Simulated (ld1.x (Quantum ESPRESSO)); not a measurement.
# A PAW potential for Bi, from input to tests, part 2 of 2

Do these settings give a usable potential? It is generated, then checked for transferability, scattering, ghosts and hardness.

ld1.x (Quantum ESPRESSO) 7.5; PBE, scalar-relativistic. Earlier steps stand in the parts before.

**3. Transferability test**

Bi.test.in

```
 &input
   title='Bi', zed=83., rel=1, dft='PBE', iswitch=2,
   config='[Xe] 4f14 5d10 6s2 6p3'
 /
 &test
   file_pseudo='Bi.UPF', nconf=8,
   configts(1)='5s2 5p6 5d10 6s2 6p3',
   configts(2)='5s2 5p6 5d10 6s2 6p2',
   configts(3)='5s2 5p6 5d10 6s2 6p1',
   configts(4)='5s2 5p6 5d10 6s2 6p0',
   configts(5)='5s2 5p6 5d10 6s2 6p2.5',
   configts(6)='5s2 5p6 5d10 6s2 6p3.3',
   configts(7)='5s2 5p6 5d10 6s1 6p3',
   configts(8)='5s2 5p6 5d10 6s0 6p5'
 /
```

The run is started by

```
$ ld1.x < Bi.test.in > Bi.test.out
```

Bi.test.out, the pseudopotential blocks, each with the warnings that came before it:

```text
     ---------------------- Testing the pseudopotential ----------------------

     Bi
     scalar relativistic calculation

     atomic number is 83.00   valence charge is 23.00
     dft =SLA  PW   PBX  PBC   lsd =0 sic =0 latt =0  beta=0.20 tr2=1.0E-14
     mesh =1283 r(mesh) = 100.09897 xmin = -7.00 dx = 0.01250

     n l     nl             e AE (Ry)        e PS (Ry)    De AE-PS (Ry)
     1 0     5S   1( 2.00)      -11.59733      -11.59707       -0.00026
     2 1     5P   1( 6.00)       -7.04542       -7.04521       -0.00021
     3 2     5D   1(10.00)       -1.99050       -1.99026       -0.00025
     2 0     6S   1( 2.00)       -1.06401       -1.06397       -0.00004
     3 1     6P   1( 3.00)       -0.33594       -0.33592       -0.00002

     eps = 4.2E-15  iter = 10

     Etot =  -43061.551493 Ry,  -21530.775746 Ha, -585882.255013 eV
     Etotps = -1173.553231 Ry,    -586.776615 Ha,  -15967.005120 eV

     Ekin =     688.316697 Ry,     344.158349 Ha,    9365.025753 eV
     Encl =   -1426.428746 Ry,    -713.214373 Ha,  -19407.551785 eV
     Ehrt =     353.662850 Ry,     176.831425 Ha,    4811.828212 eV
     Ecxc =    -789.104032 Ry,    -394.552016 Ha,  -10736.307300 eV
     (Ecc =     -18.596229 Ry,      -9.298115 Ha,    -253.014588 eV)

     ---------------------- End of pseudopotential test ----------------------

     Warning: n=1, l=0 expected 0 nodes, found 1
     ---------------------- Testing the pseudopotential ----------------------

     Bi
     scalar relativistic calculation

     atomic number is 83.00   valence charge is 23.00
     dft =SLA  PW   PBX  PBC   lsd =0 sic =0 latt =0  beta=0.20 tr2=1.0E-14
     mesh =1283 r(mesh) = 100.09897 xmin = -7.00 dx = 0.01250

     n l     nl             e AE (Ry)        e PS (Ry)    De AE-PS (Ry)
     1 0     5S   1( 2.00)      -12.19578      -12.19480       -0.00098
     2 1     5P   1( 6.00)       -7.64384       -7.64299       -0.00086
     3 2     5D   1(10.00)       -2.58649       -2.58684        0.00035
     2 0     6S   1( 2.00)       -1.62502       -1.62489       -0.00013
     3 1     6P   1( 2.00)       -0.84073       -0.84066       -0.00008

     eps = 6.0E-15  iter = 11

     Etot =  -43060.969920 Ry,  -21530.484960 Ha, -585874.342311 eV
     Etotps = -1172.971431 Ry,    -586.485715 Ha,  -15959.089326 eV
     dEtot_ae =       0.581573 Ry
     dEtot_ps =       0.581800 Ry,   Delta E=      -0.000227 Ry

     Ekin =     687.681117 Ry,     343.840559 Ha,    9356.378247 eV
     Encl =   -1412.397152 Ry,    -706.198576 Ha,  -19216.642221 eV
     Ehrt =     340.399123 Ry,     170.199561 Ha,    4631.366003 eV
     Ecxc =    -788.654518 Ry,    -394.327259 Ha,  -10730.191356 eV
     (Ecc =     -18.596229 Ry,      -9.298115 Ha,    -253.014588 eV)

     ---------------------- End of pseudopotential test ----------------------

     ---------------------- Testing the pseudopotential ----------------------

     Bi
     scalar relativistic calculation

     atomic number is 83.00   valence charge is 23.00
     dft =SLA  PW   PBX  PBC   lsd =0 sic =0 latt =0  beta=0.20 tr2=1.0E-14
     mesh =1283 r(mesh) = 100.09897 xmin = -7.00 dx = 0.01250

     n l     nl             e AE (Ry)        e PS (Ry)    De AE-PS (Ry)
     1 0     5S   1( 2.00)      -12.88848      -12.88620       -0.00229
     2 1     5P   1( 6.00)       -8.33609       -8.33400       -0.00209
     3 2     5D   1(10.00)       -3.27313       -3.27459        0.00146
     2 0     6S   1( 2.00)       -2.25679       -2.25638       -0.00041
     3 1     6P   1( 1.00)       -1.41074       -1.41044       -0.00030

     eps = 8.3E-15  iter = 13

     Etot =  -43059.849300 Ry,  -21529.924650 Ha, -585859.095501 eV
     Etotps = -1171.850438 Ry,    -585.925219 Ha,  -15943.837442 eV
     dEtot_ae =       1.702193 Ry
     dEtot_ps =       1.702793 Ry,   Delta E=      -0.000600 Ry

     Ekin =     686.355181 Ry,     343.177591 Ha,    9338.337971 eV
     Encl =   -1395.797480 Ry,    -697.898740 Ha,  -18990.792171 eV
     Ehrt =     325.721082 Ry,     162.860541 Ha,    4431.661082 eV
     Ecxc =    -788.129221 Ry,    -394.064611 Ha,  -10723.044324 eV
     (Ecc =     -18.596229 Ry,      -9.298115 Ha,    -253.014588 eV)

     ---------------------- End of pseudopotential test ----------------------

     Warning: n=2, l=1 expected 0 nodes, found 1
     ---------------------- Testing the pseudopotential ----------------------

     Bi
     scalar relativistic calculation

     atomic number is 83.00   valence charge is 23.00
     dft =SLA  PW   PBX  PBC   lsd =0 sic =0 latt =0  beta=0.20 tr2=1.0E-14
     mesh =1283 r(mesh) = 100.09897 xmin = -7.00 dx = 0.01250

     n l     nl             e AE (Ry)        e PS (Ry)    De AE-PS (Ry)
     1 0     5S   1( 2.00)      -13.65481      -13.65062       -0.00419
     2 1     5P   1( 6.00)       -9.10127       -9.09728       -0.00399
     3 2     5D   1(10.00)       -4.02884       -4.03188        0.00304
     2 0     6S   1( 2.00)       -2.93979       -2.93880       -0.00099
     3 1     6P   1( 0.00)       -2.02934       -2.02852       -0.00082

     eps = 3.7E-15  iter = 16

     Etot =  -43058.133641 Ry,  -21529.066820 Ha, -585835.752762 eV
     Etotps = -1170.134472 Ry,    -585.067236 Ha,  -15920.490538 eV
     dEtot_ae =       3.417852 Ry
     dEtot_ps =       3.418759 Ry,   Delta E=      -0.000906 Ry

     Ekin =     684.245962 Ry,     342.122981 Ha,    9309.640586 eV
     Encl =   -1377.026365 Ry,    -688.513182 Ha,  -18735.398141 eV
     Ehrt =     310.203849 Ry,     155.101924 Ha,    4220.538374 eV
     Ecxc =    -787.557919 Ry,    -393.778959 Ha,  -10715.271356 eV
     (Ecc =     -18.596229 Ry,      -9.298115 Ha,    -253.014588 eV)

     ---------------------- End of pseudopotential test ----------------------

     ---------------------- Testing the pseudopotential ----------------------

     Bi
     scalar relativistic calculation

     atomic number is 83.00   valence charge is 23.00
     dft =SLA  PW   PBX  PBC   lsd =0 sic =0 latt =0  beta=0.20 tr2=1.0E-14
     mesh =1283 r(mesh) = 100.09897 xmin = -7.00 dx = 0.01250

     n l     nl             e AE (Ry)        e PS (Ry)    De AE-PS (Ry)
     1 0     5S   1( 2.00)      -11.88282      -11.88227       -0.00055
     2 1     5P   1( 6.00)       -7.33094       -7.33047       -0.00047
     3 2     5D   1(10.00)       -2.27515       -2.27514       -0.00001
     2 0     6S   1( 2.00)       -1.33379       -1.33372       -0.00007
     3 1     6P   1( 2.50)       -0.57861       -0.57858       -0.00004

     eps = 4.5E-15  iter = 13

     Etot =  -43061.323869 Ry,  -21530.661935 Ha, -585879.158035 eV
     Etotps = -1173.325507 Ry,    -586.662753 Ha,  -15963.906776 eV
     dEtot_ae =       0.227624 Ry
     dEtot_ps =       0.227724 Ry,   Delta E=      -0.000100 Ry

     Ekin =     688.078219 Ry,     344.039110 Ha,    9361.781095 eV
     Encl =   -1419.772813 Ry,    -709.886406 Ha,  -19316.993192 eV
     Ehrt =     347.260340 Ry,     173.630170 Ha,    4724.717618 eV
     Ecxc =    -788.891253 Ry,    -394.445627 Ha,  -10733.412296 eV
     (Ecc =     -18.596229 Ry,      -9.298115 Ha,    -253.014588 eV)

     ---------------------- End of pseudopotential test ----------------------

     ---------------------- Testing the pseudopotential ----------------------

     Bi
     scalar relativistic calculation

     atomic number is 83.00   valence charge is 23.00
     dft =SLA  PW   PBX  PBC   lsd =0 sic =0 latt =0  beta=0.20 tr2=1.0E-14
     mesh =1283 r(mesh) = 100.09897 xmin = -7.00 dx = 0.01250

     n l     nl             e AE (Ry)        e PS (Ry)    De AE-PS (Ry)
     1 0     5S   1( 2.00)      -11.44193      -11.44178       -0.00015
     2 1     5P   1( 6.00)       -6.88998       -6.88987       -0.00012
     3 2     5D   1(10.00)       -1.83530       -1.83497       -0.00033
     2 0     6S   1( 2.00)       -0.91510       -0.91507       -0.00003
     3 1     6P   1( 3.30)       -0.20185       -0.20183       -0.00001

     eps = 8.0E-15  iter =  8

     Etot =  -43061.631878 Ry,  -21530.815939 Ha, -585883.348711 eV
     Etotps = -1173.633652 Ry,    -586.816826 Ha,  -15968.099310 eV
     dEtot_ae =      -0.080385 Ry
     dEtot_ps =      -0.080421 Ry,   Delta E=       0.000036 Ry

     Ekin =     688.391179 Ry,     344.195590 Ha,    9366.039135 eV
     Encl =   -1430.021090 Ry,    -715.010545 Ha,  -19456.428105 eV
     Ehrt =     357.213368 Ry,     178.606684 Ha,    4860.135466 eV
     Ecxc =    -789.217110 Ry,    -394.608555 Ha,  -10737.845806 eV
     (Ecc =     -18.596229 Ry,      -9.298115 Ha,    -253.014588 eV)

     ---------------------- End of pseudopotential test ----------------------

     ---------------------- Testing the pseudopotential ----------------------

     Bi
     scalar relativistic calculation

     atomic number is 83.00   valence charge is 23.00
     dft =SLA  PW   PBX  PBC   lsd =0 sic =0 latt =0  beta=0.20 tr2=1.0E-14
     mesh =1283 r(mesh) = 100.09897 xmin = -7.00 dx = 0.01250

     n l     nl             e AE (Ry)        e PS (Ry)    De AE-PS (Ry)
     1 0     5S   1( 2.00)      -12.32885      -12.32768       -0.00117
     2 1     5P   1( 6.00)       -7.77577       -7.77468       -0.00109
     3 2     5D   1(10.00)       -2.70890       -2.70988        0.00097
     2 0     6S   1( 1.00)       -1.70451       -1.70429       -0.00022
     3 1     6P   1( 3.00)       -0.89849       -0.89836       -0.00013

     eps = 5.1E-15  iter = 14

     Etot =  -43060.174780 Ry,  -21530.087390 Ha, -585863.523873 eV
     Etotps = -1172.176213 Ry,    -586.088107 Ha,  -15948.269843 eV
     dEtot_ae =       1.376713 Ry
     dEtot_ps =       1.377017 Ry,   Delta E=      -0.000304 Ry

     Ekin =     686.377417 Ry,     343.188708 Ha,    9338.640501 eV
     Encl =   -1407.876233 Ry,    -703.938116 Ha,  -19155.131979 eV
     Ehrt =     337.800461 Ry,     168.900230 Ha,    4596.009404 eV
     Ecxc =    -788.477858 Ry,    -394.238929 Ha,  -10727.787769 eV
     (Ecc =     -18.596229 Ry,      -9.298115 Ha,    -253.014588 eV)

     ---------------------- End of pseudopotential test ----------------------

     ---------------------- Testing the pseudopotential ----------------------

     Bi
     scalar relativistic calculation

     atomic number is 83.00   valence charge is 23.00
     dft =SLA  PW   PBX  PBC   lsd =0 sic =0 latt =0  beta=0.20 tr2=1.0E-14
     mesh =1283 r(mesh) = 100.09897 xmin = -7.00 dx = 0.01250

     n l     nl             e AE (Ry)        e PS (Ry)    De AE-PS (Ry)
     1 0     5S   1( 2.00)      -11.84946      -11.84876       -0.00069
     2 1     5P   1( 6.00)       -7.29537       -7.29467       -0.00071
     3 2     5D   1(10.00)       -2.22189       -2.22304        0.00115
     2 0     6S   1( 0.00)       -1.20873       -1.20856       -0.00016
     3 1     6P   1( 5.00)       -0.43113       -0.43107       -0.00006

     eps = 9.7E-15  iter = 14

     Etot =  -43060.044661 Ry,  -21530.022330 Ha, -585861.753514 eV
     Etotps = -1172.046247 Ry,    -586.023124 Ha,  -15946.501564 eV
     dEtot_ae =       1.506832 Ry
     dEtot_ps =       1.506984 Ry,   Delta E=      -0.000151 Ry

     Ekin =     685.818346 Ry,     342.909173 Ha,    9331.033954 eV
     Encl =   -1417.790454 Ry,    -708.895227 Ha,  -19290.021825 eV
     Ehrt =     348.725102 Ry,     174.362551 Ha,    4744.646726 eV
     Ecxc =    -788.799242 Ry,    -394.399621 Ha,  -10732.160420 eV
     (Ecc =     -18.596229 Ry,      -9.298115 Ha,    -253.014588 eV)

     ---------------------- End of pseudopotential test ----------------------
```

The tests as a table, with energies relative to 5s2 5p6 5d10 6s2 6p3. A star marks tests that logged a warning.

```csv
valence configuration,charge,ΔE all-electron (eV),error AE − PS (meV)
5s2 5p6 5d10 6s2 6p2 *,+1,7.913,-3.1
5s2 5p6 5d10 6s2 6p1,+2,23.160,-8.2
5s2 5p6 5d10 6s2 6p0 *,+3,46.502,-12
5s2 5p6 5d10 6s2 6p2.5,+0.5,3.097,-1.4
5s2 5p6 5d10 6s2 6p3.3,-0.3,-1.094,+0.5
5s2 5p6 5d10 6s1 6p3,+1,18.731,-4.1
5s2 5p6 5d10 6s0 6p5,0,20.501,-2.1
```

**4. Scattering by logarithmic derivatives**

Taken from the files of the generation run. The phase is arctan(r·u′/u) with u = r·R, unwrapped, with energies in Ry. A pole is an energy at which the radial function vanishes at the test radius. The pseudo phase is shifted by a multiple of π to meet the all-electron one at the reference energy. Levels narrower than the energy grid can be missing from the poles. The last column is the largest difference on the grid between −1 and +1 Ry.

```tsv
channel	radius (bohr)	reference (Ry)	poles AE	poles PS	window around the reference with phases within 0.05 rad (Ry)	largest difference near zero (rad)
s	2.34	-1.06	-11.57, 0.95	-11.56, 0.95	above -11.6	0.001
p	2.34	-0.34	-7.01, 3.13	-7.01, 3.13	the whole range	0.000
d	2.34	-1.99	-1.75	-1.75	the whole range	0.002
```

Phases (rad) along the scan:

```csv
E (Ry),d AE,d PS,p AE,p PS
-14.00,1.455,1.456,1.451,1.451
-13.04,1.451,1.452,1.446,1.446
-12.08,1.446,1.447,1.441,1.441
-11.12,1.440,1.442,1.434,1.434
-10.16,1.434,1.435,1.427,1.427
-9.20,1.426,1.428,1.417,1.417
-8.24,1.417,1.419,1.404,1.404
-7.28,1.407,1.409,1.357,1.357
-6.32,1.393,1.395,-1.745,-1.745
-5.36,1.375,1.377,-1.772,-1.772
-4.40,1.347,1.350,-1.801,-1.801
-3.44,1.295,1.299,-1.843,-1.843
-2.48,1.046,1.052,-1.915,-1.915
-1.52,-1.669,-1.668,-2.071,-2.071
-0.56,-1.822,-1.820,-2.616,-2.616
0.40,-1.956,-1.955,-4.041,-4.041
1.36,-2.259,-2.259,-4.498,-4.498
2.32,-3.364,-3.332,-4.644,-4.644
3.28,-4.280,-4.243,-4.723,-4.723
4.24,-4.525,-4.492,-4.781,-4.781
```

**5. Cutoff and ghost test in a Bessel basis**

This step uses the generator's waves and projectors in a separate script. Basis: spherical Bessel functions vanishing at 20 bohr, q² up to the cutoff; potential fixed at the reference.

All-electron valence levels (Ry): 5s -11.5973, 6s -1.0640, 5p -7.0454, 6p -0.3359, 5d -1.9905. The lowest levels of each channel (Ry) by cutoff; the last column sums, over occupied levels, occupation times the distance from the level at 400 Ry. A positive value at high cutoff is not a bound level.

```csv
cutoff (Ry),s #1,s #2,p #1,p #2,d #1,f #1,Σ f·Δε (mRy)
8,-9.6736,-0.6327,-3.9284,-0.0999,-0.4592,0.1073,39437.2
15,-11.0475,-0.8653,-5.9375,-0.2074,-1.8831,0.1073,9608.0
25,-11.5369,-1.0037,-6.7795,-0.2789,-1.9897,0.1073,2019.8
40,-11.5961,-1.0567,-7.0222,-0.3194,-1.9905,0.1073,209.9
50,-11.5963,-1.0627,-7.0431,-0.3306,-1.9905,0.1073,37.8
70,-11.5973,-1.0643,-7.0446,-0.3359,-1.9906,0.1073,7.7
100,-11.5973,-1.0644,-7.0454,-0.3362,-1.9906,0.1073,1.2
110,-11.5974,-1.0644,-7.0454,-0.3362,-1.9906,0.1073,1.0
140,-11.5974,-1.0644,-7.0455,-0.3362,-1.9906,0.1073,0.5
400,-11.5974,-1.0645,-7.0455,-0.3363,-1.9906,0.1073,0.0
```

The sum stays within 10 mRy from 70 Ry and within 1 mRy from 110 Ry. The sum leaves out empty levels, which can need more. Ghost test: no level below the all-electron spectrum of its channel (s, p, d, f tested).

**6. Summary of results**

What follows sums up all 2 parts.

```
                                                quantity                                                              value
               cutoffs for 10 and 1 mRy, occupied levels                                                   70 Ry and 110 Ry
                                            bound ghosts                                                         none found
                            largest test error (AE − PS)  -12 meV, for 5s2 5p6 5d10 6s2 6p0 (one of 2 tests with a warning)
largest phase difference near zero energy, channels read                                                          0.002 rad
         lowest eigenvalue of the overlap (Bessel basis)                                                          0.232 (s)
```

**Reading.** The worst unpolarised test, 5s2 5p6 5d10 6s2 6p0, is off by 12 meV on 46.5 eV; by total energies transferability rates as good. By its cutoff, 70 Ry for the looser tolerance, it is of middling hardness. No bound ghost shows below the valence levels. Near zero energy the phases of the channels with partial waves agree within 0.002 rad. Note that the frozen 4f shell (-153 eV) lies hardly deeper, if at all, than the valence 5s shell (-158 eV). These are tests on the free atom; a crystal test is still owed.

Timing: the calculation behind this took 1.9 s of wall time on one thread of Arm Neoverse V2. The machine was shared with other jobs, which can slow a run.
